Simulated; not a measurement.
# KAg4Sb3: what a guessed cell relaxes into, part 2 of 3

Aim: relax a trial structure of KAg4Sb3 and see where it ends.

DFT PBE, scalar-relativistic, plane waves, PAW.

## Step 3: Coarse relaxation

input.yaml: that of step 2 with these lines changed.

```diff
@@ -27 +27,6 @@
   eigenvalues: true
+relax:
+  adjacent_minimum: "off"
+  f_tol: 0.04
+  max_steps: 70
+  cell: { stress_tol: 0.4 }
```

Launch:

```console
$ dft run input.yaml --threads 1 --pin off --max-ram 2560MiB --backend cpu --events-out ev --progress --plain --runs-dir out
```

The log of the run:

```text
Warning: RAYON_NUM_THREADS=1 ignored (pool sized by the plan → 1); use --threads N
Engine: dft, x86_64-unknown-linux-gnu
Pseudopotentials: kind: paw
Pseudopotential: K, paw, valence charge 9, recommended cutoff 420 eV (normal), K.paw
Pseudopotential: Ag, paw, valence charge 19, recommended cutoff 420 eV (normal), Ag.paw
Pseudopotential: Sb, paw, valence charge 15, recommended cutoff 420 eV (normal), Sb.paw
Functional definition: PBE
  parameter kappa = 0.804
  parameter beta = 0.06672455060314922
  exchange = pbe_x(kappa = kappa, mu = beta*pi^2/3)
  correlation = pbe_c(beta = beta)
Crystal: 8 atoms, lattice volume = 216.780 Å³
Basis set: ecut = 420 eV, 4285 PW (Γ), exchange–correlation on 60×60×150 points (8 copies of the dense FFT grid, shifted against one another)
Bands: 78, of which v1, the nominal top of the filled ones, is band 65 counted from 1 (64 counted from 0)
Symmetry: 16 space group operations
Space group: P4/mmm (ITA 123), of the structure as read, at distance tolerance 6.0e-5 Å
k-points: 12 of 32
Non-local potential: K, projectors of the file, l = 0: 3, l = 1: 2, l = 2: 2
Non-local potential: Ag, projectors of the file, l = 0: 3, l = 1: 2, l = 2: 2, l = 3: 1
Non-local potential: Sb, projectors of the file, l = 0: 2, l = 1: 2, l = 2: 2, l = 3: 2
PAW form: soft (Blöchl's): semilocal exchange-correlation on the pseudo side does not see the compensation charge
PAW one-centre angular grid: K, 110 points (default); XC on 64 Gauss nodes
PAW one-centre angular grid: Ag, 590 points (default); XC on 64 Gauss nodes
PAW one-centre angular grid: Sb, 590 points (default); XC on 64 Gauss nodes
Initial density: superposition of atomic densities (neutral atoms: chi_scale 0, normalization atom), corrected by the library's trained network
Initial wavefunctions: pseudopotential atomic-orbital guess
Functional: x = pbe(κ = 0.804, μ = 0.2195149727645171), c = pbe(β = 0.06672455060314922)
SCF iter   1: F=—  HF=-51353.342000 eV  |F-HF|=—  |Δ(HF+E_count)|=         —  Δρ=1.91e-3  dr2=1.14e-2  ethr=1.77e-3  ⟨swp⟩=7.0  Hψ=3618  notcnv=0  defer=17
preconditioner: auto → LDOS  [metal: Δε(μ)=0.089 eV  Ē_g=9.631 eV  σ=0.100 eV  W_gap=0.45  n_scr=56 (ndim 8)  ℏωp=20.5 eV  f_vac=0.130  D(μ)=3.22/eV (n_scr^D=16)  β→1.0]
SCF iter   2: F=—  HF=-51353.342664 eV  |F-HF|=—  |Δ(HF+E_count)|=   6.65e-4  Δρ=7.38e-4  dr2=2.37e-3  ethr=8.77e-6  ⟨swp⟩=2.0  Hψ=1496  notcnv=0  defer=30
SCF iter   3: F=—  HF=-51353.342472 eV  |F-HF|=—  |Δ(HF+E_count)|=   1.92e-4  Δρ=3.22e-4  dr2=2.51e-4  ethr=1.82e-6  ⟨swp⟩=2.0  Hψ=1211  notcnv=0  defer=30
SCF iter   4: F=—  HF=-51353.342465 eV  |F-HF|=—  |Δ(HF+E_count)|=   7.44e-6  Δρ=2.77e-4  dr2=1.40e-4  ethr=1.93e-7  ⟨swp⟩=2.0  Hψ=1639  notcnv=0  defer=30
SCF iter   5: F=—  HF=-51353.342423 eV  |F-HF|=—  |Δ(HF+E_count)|=   4.21e-5  Δρ=8.46e-5  dr2=1.39e-5  ethr=1.08e-7  ⟨swp⟩=2.1  Hψ=1187  notcnv=0  defer=30
SCF iter   6: F=—  HF=-51353.342094 eV  |F-HF|=—  |Δ(HF+E_count)|=   3.29e-4  Δρ=1.54e-5  dr2=4.20e-7  ethr=1.07e-8  ⟨swp⟩=2.0  Hψ=1203  notcnv=0  defer=30
SCF iter   7: F=-51353.342094 eV  HF=-51353.342094 eV  |F-HF|=2.91e-10  |Δ(HF+E_count)|=   7.86e-8  Δρ=2.08e-6  dr2=7.51e-9  ethr=7.69e-11  ⟨swp⟩=11.6  Hψ=4399  notcnv=0
SCF 1 converged in 7 iterations: F = -51353.342094 eV  dr2 = 7.51e-9
relax step   1: F+E_penalty+E_count = -51353.34209360 eV  Δ(F+E_penalty+E_count) = +0.000e0 eV  max|allowed force component| = 1.601e0 eV/Å  Δτ_max = 0.0000 Å  P = +4.261 GPa  Ω = 216.780 Å³  (7 SCF iters, dr2 threshold 1.00e-7 eV, accepted)
Crystal: 8 atoms, lattice volume = 228.976 Å³
Basis set: ecut = 420 eV, 4469 PW (Γ), exchange–correlation on 60×60×150 points (8 copies of the dense FFT grid, shifted against one another)
Initial density: handed on by an earlier stage of this run
Initial wavefunctions: those handed on with the density
iter 1 solved again at ethr=5.51e-4 eV; its pass at ethr=3.10e-3 eV (dr2=7.17e-1 eV) is discarded
SCF iter   1: F=—  HF=-51353.827227 eV  |F-HF|=—  |Δ(HF+E_count)|=         —  Δρ=9.66e-3  dr2=7.25e-1  ethr=5.51e-4  ⟨swp⟩=1.9  Hψ=4276  notcnv=0
preconditioner: auto → LDOS  [metal: Δε(μ)=0.064 eV  Ē_g=9.311 eV  σ=0.100 eV  W_gap=0.34  n_scr=56 (ndim 8)  ℏωp=19.9 eV  f_vac=0.115  D(μ)=3.64/eV (n_scr^D=18)  β→1.0]
SCF iter   2: F=—  HF=-51353.752692 eV  |F-HF|=—  |Δ(HF+E_count)|=   7.45e-2  Δρ=6.91e-3  dr2=9.63e-2  ethr=5.51e-4  ⟨swp⟩=3.2  Hψ=1583  notcnv=0  defer=1
SCF iter   3: F=—  HF=-51353.730635 eV  |F-HF|=—  |Δ(HF+E_count)|=   2.21e-2  Δρ=2.49e-3  dr2=2.12e-2  ethr=7.41e-5  ⟨swp⟩=2.0  Hψ=1856  notcnv=0  defer=19
SCF iter   4: F=—  HF=-51353.726996 eV  |F-HF|=—  |Δ(HF+E_count)|=   3.64e-3  Δρ=5.43e-4  dr2=2.44e-3  ethr=1.63e-5  ⟨swp⟩=2.0  Hψ=1113  notcnv=0  defer=19
SCF iter   5: F=—  HF=-51353.726729 eV  |F-HF|=—  |Δ(HF+E_count)|=   2.67e-4  Δρ=2.09e-4  dr2=1.48e-4  ethr=1.88e-6  ⟨swp⟩=2.0  Hψ=1379  notcnv=0  defer=19
SCF iter   6: F=—  HF=-51353.726237 eV  |F-HF|=—  |Δ(HF+E_count)|=   4.92e-4  Δρ=5.13e-5  dr2=1.12e-5  ethr=1.14e-7  ⟨swp⟩=2.0  Hψ=1380  notcnv=0  defer=19
SCF iter   7: F=-51353.726236 eV  HF=-51353.726236 eV  |F-HF|=2.10e-7  |Δ(HF+E_count)|=   3.41e-7  Δρ=1.70e-5  dr2=6.10e-7  ethr=6.15e-10  ⟨swp⟩=9.2  Hψ=4837  notcnv=0
SCF 2 converged in 7 iterations: F = -51353.726236 eV  dr2 = 6.10e-7
relax step   2: F+E_penalty+E_count = -51353.72623621 eV  Δ(F+E_penalty+E_count) = -3.841e-1 eV  max|allowed force component| = 6.458e-2 eV/Å  Δτ_max = 0.1947 Å  P = -1.259 GPa  Ω = 228.976 Å³  energy of the carried Pulay correction = -3.130e-3 eV  (7 SCF iters, dr2 threshold 8.00e-7 eV, accepted)
Crystal: 8 atoms, lattice volume = 221.745 Å³
Basis set: ecut = 420 eV, 4357 PW (Γ), exchange–correlation on 60×60×150 points (8 copies of the dense FFT grid, shifted against one another)
iter 1 solved again at ethr=3.47e-5 eV; its pass at ethr=3.10e-3 eV (dr2=4.51e-2 eV) is discarded
SCF iter   1: F=—  HF=-51353.805883 eV  |F-HF|=—  |Δ(HF+E_count)|=         —  Δρ=2.90e-3  dr2=4.51e-2  ethr=3.47e-5  ⟨swp⟩=2.2  Hψ=4196  notcnv=0
preconditioner: auto → LDOS  [metal: Δε(μ)=0.050 eV  Ē_g=9.211 eV  σ=0.100 eV  W_gap=0.27  n_scr=56 (ndim 8)  ℏωp=20.3 eV  f_vac=0.085  D(μ)=3.16/eV (n_scr^D=16)  β→1.0]
SCF iter   2: F=—  HF=-51353.798075 eV  |F-HF|=—  |Δ(HF+E_count)|=   7.81e-3  Δρ=1.68e-3  dr2=8.09e-3  ethr=3.47e-5  ⟨swp⟩=2.2  Hψ=1406  notcnv=0
SCF iter   3: F=—  HF=-51353.796843 eV  |F-HF|=—  |Δ(HF+E_count)|=   1.23e-3  Δρ=9.94e-4  dr2=2.80e-3  ethr=6.23e-6  ⟨swp⟩=2.0  Hψ=1668  notcnv=0
SCF iter   4: F=—  HF=-51353.796126 eV  |F-HF|=—  |Δ(HF+E_count)|=   7.17e-4  Δρ=2.43e-4  dr2=1.57e-4  ethr=2.16e-6  ⟨swp⟩=2.0  Hψ=1236  notcnv=0
SCF iter   5: F=—  HF=-51353.795682 eV  |F-HF|=—  |Δ(HF+E_count)|=   4.45e-4  Δρ=5.88e-5  dr2=7.25e-6  ethr=1.21e-7  ⟨swp⟩=2.0  Hψ=1291  notcnv=0
SCF iter   6: F=-51353.795681 eV  HF=-51353.795681 eV  |F-HF|=3.00e-7  |Δ(HF+E_count)|=   7.42e-7  Δρ=1.49e-5  dr2=6.38e-7  ethr=6.15e-10  ⟨swp⟩=5.8  Hψ=4500  notcnv=0
SCF 3 converged in 6 iterations: F = -51353.795681 eV  dr2 = 6.38e-7
relax step   3: F+E_penalty+E_count = -51353.79568069 eV  Δ(F+E_penalty+E_count) = -6.944e-2 eV  max|allowed force component| = 1.150e-1 eV/Å  Δτ_max = 0.0767 Å  P = -0.618 GPa  Ω = 221.745 Å³  energy of the carried Pulay correction = -1.295e-3 eV  (6 SCF iters, dr2 threshold 8.00e-7 eV, accepted)
Crystal: 8 atoms, lattice volume = 208.338 Å³
Basis set: ecut = 420 eV, 4075 PW (Γ), exchange–correlation on 60×60×150 points (8 copies of the dense FFT grid, shifted against one another)
iter 1 solved again at ethr=1.02e-4 eV; its pass at ethr=3.10e-3 eV (dr2=1.32e-1 eV) is discarded
SCF iter   1: F=—  HF=-51353.888224 eV  |F-HF|=—  |Δ(HF+E_count)|=         —  Δρ=6.67e-3  dr2=1.31e-1  ethr=1.02e-4  ⟨swp⟩=2.7  Hψ=4601  notcnv=0
preconditioner: auto → LDOS  [metal: Δε(μ)=0.082 eV  Ē_g=9.317 eV  σ=0.100 eV  W_gap=0.42  n_scr=56 (ndim 8)  ℏωp=20.9 eV  f_vac=0.055  D(μ)=3.48/eV (n_scr^D=16)  β→1.0]
SCF iter   2: F=—  HF=-51353.871220 eV  |F-HF|=—  |Δ(HF+E_count)|=   1.70e-2  Δρ=4.69e-3  dr2=7.74e-2  ethr=1.00e-4  ⟨swp⟩=2.6  Hψ=1712  notcnv=0
SCF iter   3: F=—  HF=-51353.854411 eV  |F-HF|=—  |Δ(HF+E_count)|=   1.68e-2  Δρ=1.60e-3  dr2=5.93e-3  ethr=5.95e-5  ⟨swp⟩=2.1  Hψ=1440  notcnv=0  defer=7
SCF iter   4: F=—  HF=-51353.853068 eV  |F-HF|=—  |Δ(HF+E_count)|=   1.34e-3  Δρ=2.99e-4  dr2=2.14e-4  ethr=4.56e-6  ⟨swp⟩=2.0  Hψ=1254  notcnv=0  defer=8
SCF iter   5: F=—  HF=-51353.852731 eV  |F-HF|=—  |Δ(HF+E_count)|=   3.37e-4  Δρ=1.10e-4  dr2=5.68e-5  ethr=1.65e-7  ⟨swp⟩=2.0  Hψ=1505  notcnv=0  defer=8
SCF iter   6: F=—  HF=-51353.852732 eV  |F-HF|=—  |Δ(HF+E_count)|=   6.64e-7  Δρ=2.50e-5  dr2=2.40e-6  ethr=4.37e-8  ⟨swp⟩=2.0  Hψ=1140  notcnv=0  defer=8
SCF iter   7: F=-51353.852732 eV  HF=-51353.852732 eV  |F-HF|=2.10e-8  |Δ(HF+E_count)|=   6.08e-7  Δρ=9.74e-6  dr2=1.74e-7  ethr=6.15e-10  ⟨swp⟩=10.8  Hψ=4227  notcnv=0
SCF 4 converged in 7 iterations: F = -51353.852732 eV  dr2 = 1.74e-7
relax step   4: F+E_penalty+E_count = -51353.85273241 eV  Δ(F+E_penalty+E_count) = -5.705e-2 eV  max|allowed force component| = 2.100e-2 eV/Å  Δτ_max = 0.1961 Å  P = +0.779 GPa  Ω = 208.338 Å³  energy of the carried Pulay correction = +2.272e-3 eV  (7 SCF iters, dr2 threshold 8.00e-7 eV, accepted)
Crystal: 8 atoms, lattice volume = 211.337 Å³
Basis set: ecut = 420 eV, 4163 PW (Γ), exchange–correlation on 60×60×150 points (8 copies of the dense FFT grid, shifted against one another)
iter 1 solved again at ethr=5.07e-6 eV; its pass at ethr=3.10e-3 eV (dr2=6.59e-3 eV) is discarded
SCF iter   1: F=—  HF=-51353.866137 eV  |F-HF|=—  |Δ(HF+E_count)|=         —  Δρ=1.09e-3  dr2=6.60e-3  ethr=5.07e-6  ⟨swp⟩=1.7  Hψ=4416  notcnv=0
preconditioner: auto → LDOS  [insulator: Δε(μ)=0.107 eV  Ē_g=9.366 eV  σ=0.100 eV  W_gap=0.51  n_scr=56 (ndim 8)  ℏωp=20.8 eV  f_vac=0.058  D(μ)=2.79/eV (n_scr^D=16)  ε∞_Penn≈5.9  β→1.0]
SCF iter   2: F=—  HF=-51353.865052 eV  |F-HF|=—  |Δ(HF+E_count)|=   1.09e-3  Δρ=8.59e-4  dr2=1.50e-3  ethr=5.07e-6  ⟨swp⟩=2.0  Hψ=1259  notcnv=0
SCF iter   3: F=—  HF=-51353.864792 eV  |F-HF|=—  |Δ(HF+E_count)|=   2.60e-4  Δρ=4.54e-4  dr2=4.50e-4  ethr=1.15e-6  ⟨swp⟩=2.0  Hψ=1667  notcnv=0
SCF iter   4: F=—  HF=-51353.864226 eV  |F-HF|=—  |Δ(HF+E_count)|=   5.66e-4  Δρ=1.06e-4  dr2=2.50e-5  ethr=3.46e-7  ⟨swp⟩=2.0  Hψ=1210  notcnv=0
SCF iter   5: F=-51353.864221 eV  HF=-51353.864221 eV  |F-HF|=2.92e-7  |Δ(HF+E_count)|=   4.63e-6  Δρ=1.85e-5  dr2=7.22e-7  ethr=6.15e-10  ⟨swp⟩=7.0  Hψ=4602  notcnv=0
SCF 5 converged in 5 iterations: F = -51353.864221 eV  dr2 = 7.22e-7
relax step   5: F+E_penalty+E_count = -51353.86422079 eV  Δ(F+E_penalty+E_count) = -1.149e-2 eV  max|allowed force component| = 4.704e-3 eV/Å  Δτ_max = 0.0268 Å  P = +0.243 GPa  Ω = 211.337 Å³  energy of the carried Pulay correction = +1.455e-3 eV  (5 SCF iters, dr2 threshold 8.00e-7 eV, accepted)
Basis set: ecut = 420 eV, 4163 PW (Γ), exchange–correlation on 64×64×144 points (8 copies of the dense FFT grid, shifted against one another)
Initial wavefunctions: pseudopotential atomic-orbital guess (no wavefunctions were taken with the density)
iter 1 solved again at ethr=1.65e-7 eV; its pass at ethr=3.10e-3 eV (dr2=2.15e-4 eV) is discarded
SCF iter   1: F=—  HF=-51353.862443 eV  |F-HF|=—  |Δ(HF+E_count)|=         —  Δρ=1.00e-4  dr2=3.95e-6  ethr=1.65e-7  ⟨swp⟩=3.2  Hψ=5854  notcnv=0
preconditioner: auto → LDOS  [insulator: Δε(μ)=0.105 eV  Ē_g=9.348 eV  σ=0.100 eV  W_gap=0.50  n_scr=56 (ndim 8)  ℏωp=20.8 eV  f_vac=0.058  D(μ)=2.82/eV (n_scr^D=16)  ε∞_Penn≈5.9  β→1.0]
SCF iter   2: F=—  HF=-51353.862671 eV  |F-HF|=—  |Δ(HF+E_count)|=   2.28e-4  Δρ=4.29e-5  dr2=3.13e-6  ethr=3.04e-9  ⟨swp⟩=2.0  Hψ=1716  notcnv=0
SCF iter   3: F=—  HF=-51353.862670 eV  |F-HF|=—  |Δ(HF+E_count)|=   8.93e-7  Δρ=1.50e-5  dr2=4.04e-7  ethr=2.41e-9  ⟨swp⟩=2.0  Hψ=1715  notcnv=0
SCF iter   4: F=—  HF=-51353.862670 eV  |F-HF|=—  |Δ(HF+E_count)|=   4.77e-8  Δρ=3.10e-6  dr2=1.41e-8  ethr=3.11e-10  ⟨swp⟩=2.0  Hψ=1245  notcnv=0
SCF iter   5: F=-51353.862670 eV  HF=-51353.862670 eV  |F-HF|=1.65e-9  |Δ(HF+E_count)|=   3.89e-9  Δρ=7.62e-7  dr2=2.46e-9  ethr=3.94e-12  ⟨swp⟩=6.8  Hψ=3438  notcnv=0
SCF 6 converged in 5 iterations: F = -51353.862670 eV  dr2 = 2.46e-9
relax step   6: F+E_penalty+E_count = -51353.86266985 eV  Δ(F+E_penalty+E_count) = +1.551e-3 eV  max|allowed force component| = 4.785e-3 eV/Å  Δτ_max = 0.0000 Å  P = +0.238 GPa  Ω = 211.337 Å³  stress off target by 3.92e-1 GPa  SCF on the basis re-selected at this cell (its energy is not comparable with the rows above)  (5 SCF iters)
basis re-selected at this cell: Δ(F+E_penalty+E_count) = +1.551e-3 eV, ΔP = -0.005 GPa vs the last step (what re-selecting the basis moved, of the pressure what is left beyond the Pulay correction that the steps carried, after the strain that the cell walked since its last selection, with what the two solves' SCF thresholds leave and, on support functions, any second-order correction that the steps lacked; it is no measure of the basis error at this ecutwfc). The dense FFT grid was sized anew with the basis: this SCF ran on 32×32×72 points, the steps before it on 30×30×75, so part of this shift can come from that change (see relax.cell in the input reference). This SCF's stress stands 3.92e-1 GPa from its target on what of the cell is left free (relax.cell.stress_tol is 4.00e-1 GPa) and its largest allowed force component is 4.79e-3 eV/Å (relax.f_tol is 4.00e-2 eV/Å): within both
SCF converged after 5 iterations
Free energy (F): -51353.862670 eV
Harris-Foulkes:  -51353.862670 eV  (|F-HF|=1.65e-9)
Internal energy: -51353.848582 eV  (E = F + TS)
E sigma→0 (E₀):  -51353.855626 eV
Entropy (-TS):   -0.014088 eV (-1.761 meV/atom)
Fermi energy:    9.904338 eV
--- Per-component energies (eV) ---
  E_band       = -2026.639443
  E_kinetic    = 2981.894279
  E_local      = -20587.354705  (includes V_loc(G=0)·N_el)
  E_nonlocal   = 1420.992110
  E_hartree    = 9355.429492
  E_xc         = -1288.062225
  E_vxc        = -1390.711986  (∫ρ·V_xc dr)
  E_paw        = -30118.226134  (= ΣΔE_a)
  E_vpaw       = -3162.318069  (= ΣTr[D̂ρ^β])
  E_aug_tail   = 0.001245  (compensation charges beyond the density's cutoff)
  E_ewald      = -13118.522644
  E_smearing   = -0.014088  (= −TS)
  E_closure    = -0.000000  (closes the sum)
  Σ components = -51353.862670   (vs F -51353.862670, Δ=0.00e0)
--- Forces (eV/Å), atoms counted from 1 ---
  atom   1  K      0.00000000     0.00000000     0.00000000
  atom   2  Ag    -0.00000000     0.00000000     0.00478535
  atom   3  Ag     0.00000000    -0.00000000     0.00478535
  atom   4  Ag     0.00000000    -0.00000000    -0.00478535
  atom   5  Ag    -0.00000000     0.00000000    -0.00478535
  atom   6  Sb    -0.00000000    -0.00000000    -0.00122375
  atom   7  Sb     0.00000000     0.00000000     0.00122375
  atom   8  Sb     0.00000000    -0.00000000     0.00000000
  max |Σ_I F_I| component: 6.94e-18 eV/Å
--- Stress (GPa, compression-positive) ---
        0.391612      -0.000000      -0.000000
       -0.000000       0.391612       0.000000
       -0.000000       0.000000      -0.068180
  P = ⅓ Tr σ = 0.2383 GPa (2.383 kbar)
--- Band table (eV; the first three rows and the last of 12) ---
  k-point 0: bands = ["-81.9095", "-81.9094", "-81.9069", "-81.9068", "-45.4027", "-45.4027", "-45.4025", "-45.4025", "-45.3890", "-45.3861", "-45.3846", "-45.3819", "-45.3747", "-45.3747", "-45.3745", "-45.3745", "-20.3660", "-18.7980", "-18.7980", "-18.7883", "-18.7768", "-18.7597", "-18.5990", "-18.5983", "-18.5983", "-18.5918", "-18.5918", "-18.5759", "-18.5707", "-18.5700", "-18.5641", "-18.5635", "-3.8919", "-3.8718", "-3.8718", "-0.2145", "0.5643", "0.7534", "4.2566", "4.6514", "4.7960", "4.7960", "4.9103", "4.9418", "5.1258", "5.2296", "5.2366", "5.2366", "5.6984", "5.6984", "5.7637", "5.9712", "5.9712", "6.2011", "6.2313", "6.2325", "6.6999", "6.7044", "7.6416", "7.7572", "8.8784", "8.8784", "10.1104", "10.1104", "11.2312", "11.2312", "11.7767", "11.9426", "12.3484", "12.9000", "13.1669", "13.5002", "13.9706", "15.0982", "15.0982", "16.3497", "16.3497", "16.3823"]
  k-point 1: bands = ["-81.9095", "-81.9094", "-81.9069", "-81.9068", "-45.4027", "-45.4027", "-45.4025", "-45.4025", "-45.3890", "-45.3861", "-45.3846", "-45.3819", "-45.3747", "-45.3747", "-45.3745", "-45.3745", "-20.3660", "-18.7980", "-18.7980", "-18.7883", "-18.7768", "-18.7597", "-18.5990", "-18.5983", "-18.5983", "-18.5918", "-18.5918", "-18.5759", "-18.5707", "-18.5700", "-18.5641", "-18.5635", "-3.8921", "-3.8718", "-3.8718", "-0.1120", "0.2461", "0.9905", "4.2378", "4.7008", "4.7985", "4.7985", "4.9104", "4.9418", "5.0232", "5.2288", "5.2288", "5.3489", "5.7048", "5.7048", "5.7679", "5.9697", "5.9697", "6.1958", "6.2313", "6.2326", "6.6999", "6.7044", "6.7811", "8.9675", "8.9675", "9.5134", "9.8300", "9.8300", "9.8813", "11.5786", "11.5786", "12.5362", "12.5931", "12.9070", "13.2070", "13.6615", "14.4860", "14.4860", "14.4912", "15.2988", "15.8241", "16.6311"]
  k-point 2: bands = ["-81.9091", "-81.9090", "-81.9073", "-81.9072", "-45.3999", "-45.3998", "-45.3997", "-45.3996", "-45.3883", "-45.3855", "-45.3853", "-45.3825", "-45.3777", "-45.3776", "-45.3775", "-45.3774", "-20.3647", "-18.7984", "-18.7980", "-18.7878", "-18.7759", "-18.7599", "-18.5987", "-18.5984", "-18.5983", "-18.5922", "-18.5918", "-18.5755", "-18.5698", "-18.5692", "-18.5643", "-18.5637", "-3.9216", "-3.8810", "-3.8669", "0.0350", "0.6402", "0.8911", "4.5323", "4.8056", "4.8504", "4.9183", "5.0887", "5.1436", "5.2413", "5.3080", "5.3440", "5.3854", "5.5446", "5.6158", "5.8313", "5.8792", "5.8853", "6.0627", "6.0800", "6.1110", "6.2675", "6.3239", "7.1331", "7.3645", "7.8649", "9.0101", "9.4702", "9.5913", "10.5348", "11.0580", "11.1245", "12.3811", "12.9472", "13.5895", "14.1685", "14.7112", "14.9292", "15.3143", "15.4084", "15.5918", "15.8374", "16.4658"]
  k-point 11: bands = ["-81.9082", "-81.9082", "-81.9081", "-81.9081", "-45.4102", "-45.4100", "-45.3960", "-45.3956", "-45.3867", "-45.3867", "-45.3840", "-45.3840", "-45.3817", "-45.3815", "-45.3676", "-45.3674", "-20.3609", "-18.7988", "-18.7988", "-18.7864", "-18.7732", "-18.7607", "-18.5992", "-18.5992", "-18.5975", "-18.5926", "-18.5926", "-18.5743", "-18.5671", "-18.5666", "-18.5645", "-18.5645", "-3.9343", "-3.9343", "-3.8579", "0.6651", "0.8467", "1.3268", "4.6434", "4.6434", "5.0079", "5.0079", "5.0118", "5.2983", "5.2983", "5.6030", "5.6030", "5.6606", "5.6606", "5.6705", "5.7528", "5.9714", "5.9855", "5.9876", "5.9876", "6.0473", "6.0781", "6.0845", "7.8193", "7.8193", "7.8920", "7.9176", "7.9176", "7.9539", "8.3763", "8.3763", "9.4249", "12.3107", "12.3107", "12.6851", "13.7624", "14.7764", "15.5168", "15.7900", "15.7900", "16.4514", "16.4514", "17.3285"]
--- Relaxed structure (5 steps of the walk, 5 accepted, 1 SCFs on fresh bases) ---
  F+E_penalty+E_count = -51353.86266985 eV   max|allowed force component| = 4.785e-3 eV/Å   (the final SCF, on the basis selected at the relaxed cell)
  cell:  # Å, volume = 211.3367 Å³
    - [4.500029406908384, -6.400740979370837e-34, -1.333432142047923e-32]
    - [-9.245514747980097e-34, 4.500029406908384, 1.5647644777042637e-33]
    - [-2.956994643075263e-32, 3.884339830943938e-33, 10.436244939527601]
  atoms:
    - { symbol: K, position: [4.801636826171657e-33, 1.1734269832749276e-34, 0.5] }
    - { symbol: Ag, position: [1.3745983853683055e-33, 0.5, 0.17108391171300658] }
    - { symbol: Ag, position: [0.5, -1.6482240285306783e-34, 0.17108391171300658] }
    - { symbol: Ag, position: [8.536781985734255e-34, 0.5, 0.8289160882869938] }
    - { symbol: Ag, position: [0.5, -1.4311739506994787e-34, 0.8289160882869938] }
    - { symbol: Sb, position: [0.5, 0.5, 0.33234318198876867] }
    - { symbol: Sb, position: [0.5, 0.5, 0.6676568180112316] }
    - { symbol: Sb, position: [-6.85244741630072e-33, -3.6016747290114823e-34, -7.650675099192841e-36] }
```

Run time: 52 s. Hardware: 1 thread of AMD EPYC 7B13 (Zen 3), shared host; peak memory 0.61 GiB.

Step by step:

| step | energy from step 1 (eV/cell) | largest force component (eV/Å) | pressure (GPa) | volume (Å³) |
| --- | --- | --- | --- | --- |
| 1 | 0.0000 | 1.6011 | 4.26 | 216.78 |
| 2 | -0.3841 | 0.0646 | -1.26 | 228.98 |
| 3 | -0.4536 | 0.1150 | -0.62 | 221.74 |
| 4 | -0.5106 | 0.0210 | 0.78 | 208.34 |
| 5 | -0.5221 | 0.0047 | 0.24 | 211.34 |
| 6 | -0.5206 | 0.0048 | 0.24 | 211.34 |

Step 1 is the start. Step 6 repeats the geometry before it on a plane-wave basis chosen anew for that cell, so its energy need not be comparable with the rows above.

|  | before | after | change |
| --- | --- | --- | --- |
| a (Å) | 4.437 | 4.500 | +1.4 % |
| b (Å) | 4.437 | 4.500 | +1.4 % |
| c (Å) | 11.013 | 10.436 | -5.2 % |
| volume (Å³/atom) | 27.10 | 26.42 | -2.5 % |
| shortest distance (Å) | 2.660 | 2.810 | +5.6 % |
| space group (0.01 Å) | P4/mmm | P4/mmm | same |

Forces and stress were held to the start's 16 operations: a distortion of lower symmetry was not tested.

(Part 2 of 3 ends here.)
